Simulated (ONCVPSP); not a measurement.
# Pa: generating and testing an ONCV potential

Do these settings give a usable potential? It is generated, then checked for transferability, scattering, ghosts and hardness.

Method: ONCVPSP 4.0.1.1 (patched build), PBEsol, scalar-relativistic.

**1. The atom and the settings**

The settings as typed:

```
element                 : protactinium (Pa, Z = 91)
type                    : optimised norm-conserving Vanderbilt (ONCV)
frozen core             : [Xe] 4f14 5d10
valence charge          : 13
reference configuration : 5f2 6s2 6p6 6d1 7s2
partial waves           : 6s+7s: rc 2.30 bohr, ncon 3, nbas 8, qcut 5 1/bohr, 2 projectors; 6p: rc 1.95 bohr, ncon 4, nbas 8, qcut 3.3 1/bohr, 2 projectors, debl 2 Ha; 6d: rc 3.90 bohr, ncon 5, nbas 10, qcut 4.3 1/bohr, 2 projectors, debl 1.1 Ha; 5f: rc 1.75 bohr, ncon 5, nbas 10, qcut 9.8 1/bohr, 3 projectors, debl 0.9 Ha
local potential         : polynomial inside 1.60 bohr (lpopt 5, dvloc0 4 Ha)
core correction         : not asked for
```

The outer shells as boxes (Hund's rule for the drawing; the calculation is spin-unpolarised):

```
[Xe] core
4f [↑↓][↑↓][↑↓][↑↓][↑↓][↑↓][↑↓]
5d [↑↓][↑↓][↑↓][↑↓][↑↓]
5f [↑ ][↑ ][  ][  ][  ][  ][  ]
6s [↑↓]
6p [↑↓][↑↓][↑↓]
6d [↑ ][  ][  ][  ][  ]
7s [↑↓]
```

The nodes and maxima of the atom's own shells, from an earlier all-electron run, set the scale for the radii.

All-electron outer shells of the reference configuration (PBEsol, scalar-relativistic, ld1.x):

| shell | level (eV) | outermost node (bohr) | outermost maximum (bohr) |
| --- | --- | --- | --- |
| 5d | -93.07 | 0.43 | 0.82 |
| 6s | -45.73 | 0.80 | 1.39 |
| 6p | -22.42 | 0.91 | 1.65 |
| 7s | -4.19 | 1.79 | 3.54 |
| 6d | -2.39 | 1.10 | 2.46 |
| 5f | -2.37 | 0.45 | 1.11 |
| 7p | -1.14 | 2.27 | 4.96 |

**2. The generation run**

The input, Pa.dat:

```
# ATOM AND REFERENCE CONFIGURATION
# atsym  z   nc   nv     iexc    psfile
  Pa 91.00   13    5  -116133      upf
#
#   n    l    f
    1    0    2.00
    2    0    2.00
    2    1    6.00
    3    0    2.00
    3    1    6.00
    3    2   10.00
    4    0    2.00
    4    1    6.00
    4    2   10.00
    4    3   14.00
    5    0    2.00
    5    1    6.00
    5    2   10.00
    5    3    2.00
    6    0    2.00
    6    1    6.00
    6    2    1.00
    7    0    2.00
#
# PSEUDOPOTENTIAL AND OPTIMIZATION
# lmax
    3
#
#   l,   rc,      ep,       ncon, nbas, qcut
    0    2.30    0.00    3    8    5.00
    1    1.95    0.00    4    8    3.30
    2    3.90    0.00    5   10    4.30
    3    1.75    0.00    5   10    9.80
#
# LOCAL POTENTIAL
# lloc, lpopt,  rc(5),   dvloc0
    4    5    1.60    4.00
#
# VANDERBILT-KLEINMAN-BYLANDER PROJECTORs
# l, nproj, debl
    0    2    1.60
    1    2    2.00
    2    2    1.10
    3    3    0.90
#
# MODEL CORE CHARGE
# icmod, fcfact, rcfact
    0    0.00    0.00
#
# LOG DERIVATIVE ANALYSIS
# epsh1, epsh2, depsh
   -3.00    5.00    0.02
#
# OUTPUT GRID
# rlmax, drl
    6.00    0.01
#
# TEST CONFIGURATIONS
# ncnf
    4
# nvcnf
#   n    l    f
    5
    5    3    2.00
    6    0    2.00
    6    1    6.00
    6    2    1.00
    7    0    1.00
#
    5
    5    3    2.00
    6    0    2.00
    6    1    6.00
    6    2    1.00
    7    0    0.00
#
    5
    5    3    2.00
    6    0    2.00
    6    1    6.00
    6    2    0.00
    7    0    0.00
#
    5
    5    3    2.00
    6    0    2.00
    6    1    6.00
    6    2    1.00
    7    0    1.50
#
```

The run is started by

```
$ oncvpsp.x < Pa.dat > Pa.out
```

What the program wrote to Pa.out (without the consistency checks and plot data):

```text
ONCVPSP  (Optimized Norm-Conservinng Vanderbilt PSeudopotential)
scalar-relativistic version 4.0.1.1, modified

#   n    l    f        energy (Ha)
    1    0    2.00    -4.1533382E+03
    2    0    2.00    -7.7331958E+02
    2    1    6.00    -6.4451133E+02
    3    0    2.00    -1.9448107E+02
    3    1    6.00    -1.5864415E+02
    3    2   10.00    -1.2711949E+02
    4    0    2.00    -4.9167134E+01
    4    1    6.00    -3.7461409E+01
    4    2   10.00    -2.5533625E+01
    4    3   14.00    -1.2821941E+01
    5    0    2.00    -1.0827069E+01
    5    1    6.00    -7.2336456E+00
    5    2   10.00    -3.4202434E+00
    5    3    2.00    -8.7181502E-02
    6    0    2.00    -1.6805919E+00
    6    1    6.00    -8.2376869E-01
    6    2    1.00    -8.7697156E-02
    7    0    2.00    -1.5412725E-01

Reference configufation results
  iterations    25
  all-electron total energy (Ha)   -2.71992150D+04

Begin loop to  construct optimized pseudo wave functions
and semi-local pseudopoentials for all angular momenta

Calculating optimized projector #   1

 for l=   0

    Fraction of norm inside rc  0.936976
    Optimizing pswf for qcut=   5.01 a_B^-1,  ecut=  12.53 Ha
    Residual kinetic energy error=  5.51D-06 Ha

    Energy error per electron        Cutoff
         Ha          eV             Ha
         0.01000     0.27211        6.66
         0.00100     0.02721        8.86
         0.00010     0.00272       10.66
         0.00001     0.00027       12.13

Calculating optimized projector #   2

 for l=   0

    Fraction of norm inside rc  0.064567
    Optimizing pswf for qcut=   5.01 a_B^-1,  ecut=  12.53 Ha
    Residual kinetic energy error=  4.85D-06 Ha

    Energy error per electron        Cutoff
         Ha          eV             Ha
         0.01000     0.27211        5.23
         0.00100     0.02721        8.34
         0.00010     0.00272       10.45
         0.00001     0.00027       12.01

   Wellstate for l =  1  n =  8
     eigenvalue =   1.1762
     asymptotic potential =   1.6762
     half-point radius =  4.8081

Calculating optimized projector #   1

 for l=   1

    Fraction of norm inside rc  0.602696
    Optimizing pswf for qcut=   3.29 a_B^-1,  ecut=   5.43 Ha
    Residual kinetic energy error=  1.43D-02 Ha

    Energy error per electron        Cutoff
         Ha          eV             Ha
         0.01000     0.27211        6.98
         0.00100     0.02721       45.53
         0.00010     0.00272       54.85
         0.00001     0.00027       72.86

Calculating optimized projector #   2

 for l=   1

    Fraction of norm inside rc  0.082379
    Optimizing pswf for qcut=   3.29 a_B^-1,  ecut=   5.43 Ha
    Residual kinetic energy error=  1.11D-02 Ha

    Energy error per electron        Cutoff
         Ha          eV             Ha
         0.01000     0.27211        5.94
         0.00100     0.02721       16.89
         0.00010     0.00272       42.91
         0.00001     0.00027       67.04

   Wellstate for l =  2  n =  8
     eigenvalue =   1.0123
     asymptotic potential =   1.5123
     half-point radius =  6.2484

Calculating optimized projector #   1

 for l=   2

    Fraction of norm inside rc  0.720602
    Optimizing pswf for qcut=   4.30 a_B^-1,  ecut=   9.23 Ha
    Residual kinetic energy error=  2.17D-09 Ha

    Energy error per electron        Cutoff
         Ha          eV             Ha
         0.01000     0.27211        3.22
         0.00100     0.02721        4.56
         0.00010     0.00272        5.72
         0.00001     0.00027        6.67

Calculating optimized projector #   2

 for l=   2

    Fraction of norm inside rc  0.358291
    Optimizing pswf for qcut=   4.30 a_B^-1,  ecut=   9.23 Ha
    Residual kinetic energy error=  1.47D-07 Ha

    Energy error per electron        Cutoff
         Ha          eV             Ha
         0.01000     0.27211        4.09
         0.00100     0.02721        5.26
         0.00010     0.00272        6.26
         0.00001     0.00027        6.94

   Wellstate for l =  3  n =  6
     eigenvalue =   0.8128
     asymptotic potential =   1.3128
     half-point radius =  4.0774

   Wellstate for l =  3  n =  7
     eigenvalue =   1.7128
     asymptotic potential =   2.2128
     half-point radius =  4.4096

Calculating optimized projector #   1

 for l=   3

    Fraction of norm inside rc  0.672482
    Optimizing pswf for qcut=   9.79 a_B^-1,  ecut=  47.94 Ha
    Residual kinetic energy error=  6.03D-06 Ha

    Energy error per electron        Cutoff
         Ha          eV             Ha
         0.01000     0.27211       31.72
         0.00100     0.02721       37.89
         0.00010     0.00272       42.64
         0.00001     0.00027       47.79

Calculating optimized projector #   2

 for l=   3

    Fraction of norm inside rc  0.131637
    Optimizing pswf for qcut=   9.79 a_B^-1,  ecut=  47.94 Ha
    Residual kinetic energy error=  5.50D-06 Ha

    Energy error per electron        Cutoff
         Ha          eV             Ha
         0.01000     0.27211       29.76
         0.00100     0.02721       37.01
         0.00010     0.00272       42.38
         0.00001     0.00027       47.26

Calculating optimized projector #   3

 for l=   3

    Fraction of norm inside rc  0.087312
    Optimizing pswf for qcut=   9.79 a_B^-1,  ecut=  47.94 Ha
    Residual kinetic energy error=  1.28D-05 Ha

    Energy error per electron        Cutoff
         Ha          eV             Ha
         0.01000     0.27211       30.80
         0.00100     0.02721       38.21
         0.00010     0.00272       43.80
         0.00001     0.00027       48.78

Construct Vanderbilt / Kleinmman-Bylander projectors

B matrix Hermiticity error, ll=   0
   1   2    1.4307E-04

  Orthonormal projector coefficients  5.1774E+00  7.4397E-01

B matrix Hermiticity error, ll=   1
   1   2   -2.1065E-04

  Orthonormal projector coefficients  5.1812E+00  2.1376E+00

B matrix Hermiticity error, ll=   2
   1   2   -5.1888E-05

  Orthonormal projector coefficients  2.0848E+00  2.9872E-01

B matrix Hermiticity error, ll=   3
   1   2    1.4030E-04
   1   3   -2.4059E-04
   2   3    7.1729E-05

  Orthonormal projector coefficients -1.0560E+01 -5.7449E+00 -1.4872E+00

Pseudoatom total energy  -43.090116

Diagnostic tests using Vanderbilt-Kleinman-Bylander pseudopotentials
  1 or more projectors used as specified by nproj input data

   l    rcore       rmatch      e in        delta e   norm test  slope test

   0   2.3012240   2.3710941  -1.6805919   0.0000139   1.0001527   1.0001552
   0   2.3012240   2.3710941  -0.1541273   0.0000027   1.0000382   1.0000233

   1   1.9580033   2.0174525  -0.8237687  -0.0000052   1.0000891   1.0001054
   1   1.9580033   2.0174525   1.1762313   0.0000043   1.0003711   1.0003711

   2   3.9190353   4.0380257  -0.0876972  -0.0000001   1.0000210   1.0000234
   2   3.9190353   4.0380257   1.0123028   0.0000049   1.0000739   1.0000739

   3   1.7581250   1.8115055  -0.0871815   0.0000037   1.0001469   1.0001301
   3   1.7581250   1.8115055   0.8128185  -0.0000018   1.0003301   1.0003301
   3   1.7581250   1.8115055   1.7128185   0.0000253   1.0003869   1.0003869

 Testing for bound ghosts
   n   l    E NL Schr. Eq   E Basis Diag.   E Cutoff

   1   0       -1.680578       -1.680586     49.95
   2   0       -0.154125       -0.131552     49.95

   2   1       -0.823774       -0.823579     78.83

   3   2       -0.087697       -0.087539     36.10

   4   3       -0.087178       -0.083641    239.46

 Testing for highly-localized positive-energy ghosts
       l    <radius>/rc     E Basis Diag.   E Cutoff

       0        0.546093        2.795766     49.95  WARNING - GHOST(+)

Test configuration 0

   n   l     f        eae           eps        diff
   1   0  2.0000-4153.33822956
   2   0  2.0000 -773.31957724
   2   1  6.0000 -644.51133457
   3   0  2.0000 -194.48106776
   3   1  6.0000 -158.64415381
   3   2 10.0000 -127.11949272
   4   0  2.0000  -49.16713365
   4   1  6.0000  -37.46140868
   4   2 10.0000  -25.53362477
   4   3 14.0000  -12.82194062
   5   0  2.0000  -10.82706867
   5   1  6.0000   -7.23364562
   5   2 10.0000   -3.42024342
   5   3  2.0000   -0.08718150   -0.08717781    3.69D-06
   6   0  2.0000   -1.68059191   -1.68057802    1.39D-05
   6   1  6.0000   -0.82376869   -0.82377391   -5.22D-06
   6   2  1.0000   -0.08769716   -0.08769721   -5.00D-08
   7   0  2.0000   -0.15412725   -0.15412460    2.65D-06

    Total energies and differences
      AE_ref= -2.71992150D+04  AE_tst= -2.71992150D+04  dif=  0.00D+00
      PS_ref= -4.30901158D+01  PS_tst= -4.30901158D+01  dif=  2.27D-13
      PSP excitation error= -2.27D-13

Test configuration 1

   n   l     f        eae           eps        diff
   1   0  2.0000-4153.55838267
   2   0  2.0000 -773.53878653
   2   1  6.0000 -644.73056664
   3   0  2.0000 -194.69990156
   3   1  6.0000 -158.86298916
   3   2 10.0000 -127.33831217
   4   0  2.0000  -49.38605239
   4   1  6.0000  -37.68032934
   4   2 10.0000  -25.75252683
   4   3 14.0000  -13.04080077
   5   0  2.0000  -11.04587241
   5   1  6.0000   -7.45247792
   5   2 10.0000   -3.63912882
   5   3  2.0000   -0.30500545   -0.30539653   -3.91D-04
   6   0  2.0000   -1.90040833   -1.90061878   -2.10D-04
   6   1  6.0000   -1.04336578   -1.04332691    3.89D-05
   6   2  1.0000   -0.28828608   -0.28816737    1.19D-04
   7   0  1.0000   -0.33657577   -0.33660278   -2.70D-05

    Total energies and differences
      AE_ref= -2.71992150D+04  AE_tst= -2.71989714D+04  dif=  2.44D-01
      PS_ref= -4.30901158D+01  PS_tst= -4.28463911D+01  dif=  2.44D-01
      PSP excitation error= -1.43D-04

Test configuration 2

   n   l     f        eae           eps        diff
   1   0  2.0000-4153.81347927
   2   0  2.0000 -773.79262945
   2   1  6.0000 -644.98443323
   3   0  2.0000 -194.95318548
   3   1  6.0000 -159.11627169
   3   2 10.0000 -127.59158583
   4   0  2.0000  -49.63937858
   4   1  6.0000  -37.93364578
   4   2 10.0000  -26.00581164
   4   3 14.0000  -13.29402603
   5   0  2.0000  -11.29883069
   5   1  6.0000   -7.70539877
   5   2 10.0000   -3.89198961
   5   3  2.0000   -0.55497028   -0.55598500   -1.01D-03
   6   0  2.0000   -2.15356134   -2.15416113   -6.00D-04
   6   1  6.0000   -1.29443946   -1.29439073    4.87D-05
   6   2  1.0000   -0.51360757   -0.51330194    3.06D-04

    Total energies and differences
      AE_ref= -2.71992150D+04  AE_tst= -2.71985373D+04  dif=  6.78D-01
      PS_ref= -4.30901158D+01  PS_tst= -4.24120337D+01  dif=  6.78D-01
      PSP excitation error= -3.96D-04

Test configuration 3

psatom: WARNING lschvkbb convergence error n,l,iter=   4   3   3
ea(ii),et,emin,emax -8.717781E-02 -9.589560E-02 -9.589560E-02 -9.589560E-02
run_config: WARNING for fully non-local PS atom, stg. 1
 WARNING no output for configuration 4

Test configuration 4

   n   l     f        eae           eps        diff
   1   0  2.0000-4153.44337270
   2   0  2.0000 -773.42428615
   2   1  6.0000 -644.61605452
   3   0  2.0000 -194.58561342
   3   1  6.0000 -158.74870060
   3   2 10.0000 -127.22403053
   4   0  2.0000  -49.27172669
   4   1  6.0000  -37.56600396
   4   2 10.0000  -25.63821226
   4   3 14.0000  -12.92650951
   5   0  2.0000  -10.93163363
   5   1  6.0000   -7.33823190
   5   2 10.0000   -3.52486811
   5   3  2.0000   -0.19148665   -0.19165659   -1.70D-04
   6   0  2.0000   -1.78574067   -1.78582146   -8.08D-05
   6   1  6.0000   -0.92898964   -0.92896955    2.01D-05
   6   2  1.0000   -0.18429267   -0.18424002    5.27D-05
   7   0  1.5000   -0.24290112   -0.24290995   -8.83D-06

    Total energies and differences
      AE_ref= -2.71992150D+04  AE_tst= -2.71991160D+04  dif=  9.90D-02
      PS_ref= -4.30901158D+01  PS_tst= -4.29910994D+01  dif=  9.90D-02
      PSP excitation error= -5.89D-05
```

It took 9.9 s on 1 thread of Neoverse-N1, shared host.

All-electron and pseudo partial waves u(r) = r·R(r), from the program's wave files:

| r (bohr) | 6s AE | 6s PS |
| --- | --- | --- |
| 0.195 | 0.1979 | 0.1156 |
| 0.390 | -0.1247 | 0.2502 |
| 0.585 | -0.5367 | 0.4100 |
| 0.780 | -0.0543 | 0.5824 |
| 0.975 | 0.5347 | 0.7404 |
| 1.170 | 0.8826 | 0.8527 |
| 1.365 | 0.9881 | 0.8972 |
| 1.560 | 0.9393 | 0.8692 |
| 1.755 | 0.8162 | 0.7824 |
| 1.950 | 0.6707 | 0.6609 |
| 2.145 | 0.5309 | 0.5299 |
| 2.340 | 0.4094 | 0.4093 |
| 2.535 | 0.3098 | 0.3098 |
| 2.730 | 0.2313 | 0.2312 |
| 2.925 | 0.1709 | 0.1708 |
| 3.120 | 0.1252 | 0.1252 |
| 3.315 | 0.0912 | 0.0912 |
| 3.510 | 0.0662 | 0.0662 |
| 3.705 | 0.0478 | 0.0478 |
| 3.900 | 0.0344 | 0.0344 |
| 4.095 | 0.0247 | 0.0247 |
| 4.290 | 0.0177 | 0.0177 |
| 4.485 | 0.0126 | 0.0126 |
| 4.680 | 0.0090 | 0.0090 |
| 4.875 | 0.0064 | 0.0064 |
| 5.070 | 0.0046 | 0.0046 |

**3. The configuration tests of the same run**

1 test gave no usable energy difference (5f2 6s2 6p6 6d0 7s0).

Energies count from the reference configuration 5f2 6s2 6p6 6d1 7s2; the error is all-electron less pseudo.

| valence configuration | charge | ΔE all-electron (eV) | error AE − PS (meV) |
| --- | --- | --- | --- |
| 5f2 6s2 6p6 6d1 7s1 | +1 | 6.628 | -3.9 |
| 5f2 6s2 6p6 6d1 7s0 | +2 | 18.441 | -11 |
| 5f2 6s2 6p6 6d1 7s1.5 | +0.5 | 2.693 | -1.6 |

**4. Does it scatter like the atom?**

Taken from the files of the generation run. The phase is arctan(r·R′/R) of the radial function R, unwrapped, with energies in Ha. A pole is an energy at which the radial function vanishes at the test radius. The pseudo phase is shifted by a multiple of π to meet the all-electron one at the reference energy. Levels narrower than the energy grid can be missing from the poles. The last column is the largest difference on the grid between −0.5 and +0.5 Ha.

```tsv
channel	radius (bohr)	reference (Ha)	poles AE	poles PS	window around the reference with phases within 0.05 rad (Ha)	largest difference near zero (rad)
s	2.33	-0.15	-1.39, 3.87	-1.39, 2.64, 4.24	below 2.5	0.001
p	1.98	-0.82	0.77	0.77	below 3.4	0.000
d	3.97	-0.09	0.08, 1.61, 4.05	0.08, 1.61, 3.71	below 2.4	0.000
f	1.78	-0.09	0.73	0.73	the whole range	0.000
```

Phases (rad) along the scan:

| E (Ha) | s AE | s PS | d AE | d PS |
| --- | --- | --- | --- | --- |
| -2.98 | 1.243 | 1.243 | 1.454 | 1.454 |
| -2.54 | 1.110 | 1.109 | 1.443 | 1.443 |
| -2.10 | 0.413 | 0.413 | 1.427 | 1.427 |
| -1.66 | -1.364 | -1.364 | 1.405 | 1.405 |
| -1.22 | -1.638 | -1.638 | 1.370 | 1.370 |
| -0.78 | -1.761 | -1.761 | 1.295 | 1.295 |
| -0.34 | -1.884 | -1.884 | 0.930 | 0.930 |
| 0.10 | -2.090 | -2.090 | -1.593 | -1.593 |
| 0.54 | -2.632 | -2.636 | -2.414 | -2.415 |
| 0.98 | -3.743 | -3.757 | -4.473 | -4.473 |
| 1.42 | -4.273 | -4.287 | -4.668 | -4.668 |
| 1.86 | -4.465 | -4.483 | -4.766 | -4.768 |
| 2.30 | -4.561 | -4.594 | -4.933 | -4.952 |
| 2.74 | -4.620 | -4.880 | -7.158 | -7.382 |
| 3.18 | -4.662 | -7.747 | -7.721 | -7.758 |
| 3.62 | -4.696 | -7.806 | -7.808 | -7.841 |
| 4.06 | -4.725 | -7.842 | -7.855 | -7.918 |
| 4.50 | -4.754 | -7.872 | -7.900 | -8.557 |
| 4.94 | -4.785 | -7.901 | -7.977 | -10.885 |

**5. Plane-wave cutoff and ghosts**

Read off the output, the cutoffs (Ha) at which the residual kinetic energy of the hardest occupied pseudo-wave falls to 1 and 0.1 mHa per electron: 46 Ha and 55 Ha.

The program's own ghost test: no bound ghost flagged; GHOST(+) flagged for s at 76.1 eV.

Cutoff (Ha) at which the first wave of each channel reaches a given error (Ha per electron):

| error | s | p | d | f |
| --- | --- | --- | --- | --- |
| 1.0e-02 | 6.7 | 7.0 | 3.2 | 31.7 |
| 3.2e-03 | 8.0 | 25.4 | 3.9 | 35.0 |
| 1.0e-03 | 8.9 | 45.5 | 4.6 | 37.9 |
| 3.2e-04 | 9.8 | 51.1 | 5.1 | 40.6 |
| 1.0e-04 | 10.7 | 54.8 | 5.7 | 42.6 |
| 3.2e-05 | 11.4 | 59.4 | 6.3 | 44.7 |
| 1.0e-05 | 12.1 | 72.9 | 6.7 | 47.8 |

**6. What came out**

| quantity | value |
| --- | --- |
| cutoffs for 1 and 0.1 mHa per electron, occupied waves | 46 Ha and 55 Ha |
| bound ghosts | none found |
| GHOST(+) flags | s at 76 eV |
| largest test error (AE − PS) | -11 meV, for 5f2 6s2 6p6 6d1 7s0 (1 test unsolved) |
| largest phase difference near zero energy, channels read | 0.001 rad |

In words: The worst unpolarised test, 5f2 6s2 6p6 6d1 7s0, is off by 11 meV on 18.4 eV; by total energies transferability rates as good where solved. Of the tests 1 gave no usable energy difference, which is a warning in itself. The potential is hard: the looser tolerance needs 46 Ha. At the looser tolerance the 6p wave is the slowest; 5f needs 38 Ha. The program's ghost test flags no bound state. Near zero energy the phases of the channels with partial waves agree within 0.001 rad. The program also flags highly localised states, GHOST(+) (s). All of this concerns the isolated atom, not yet a solid.
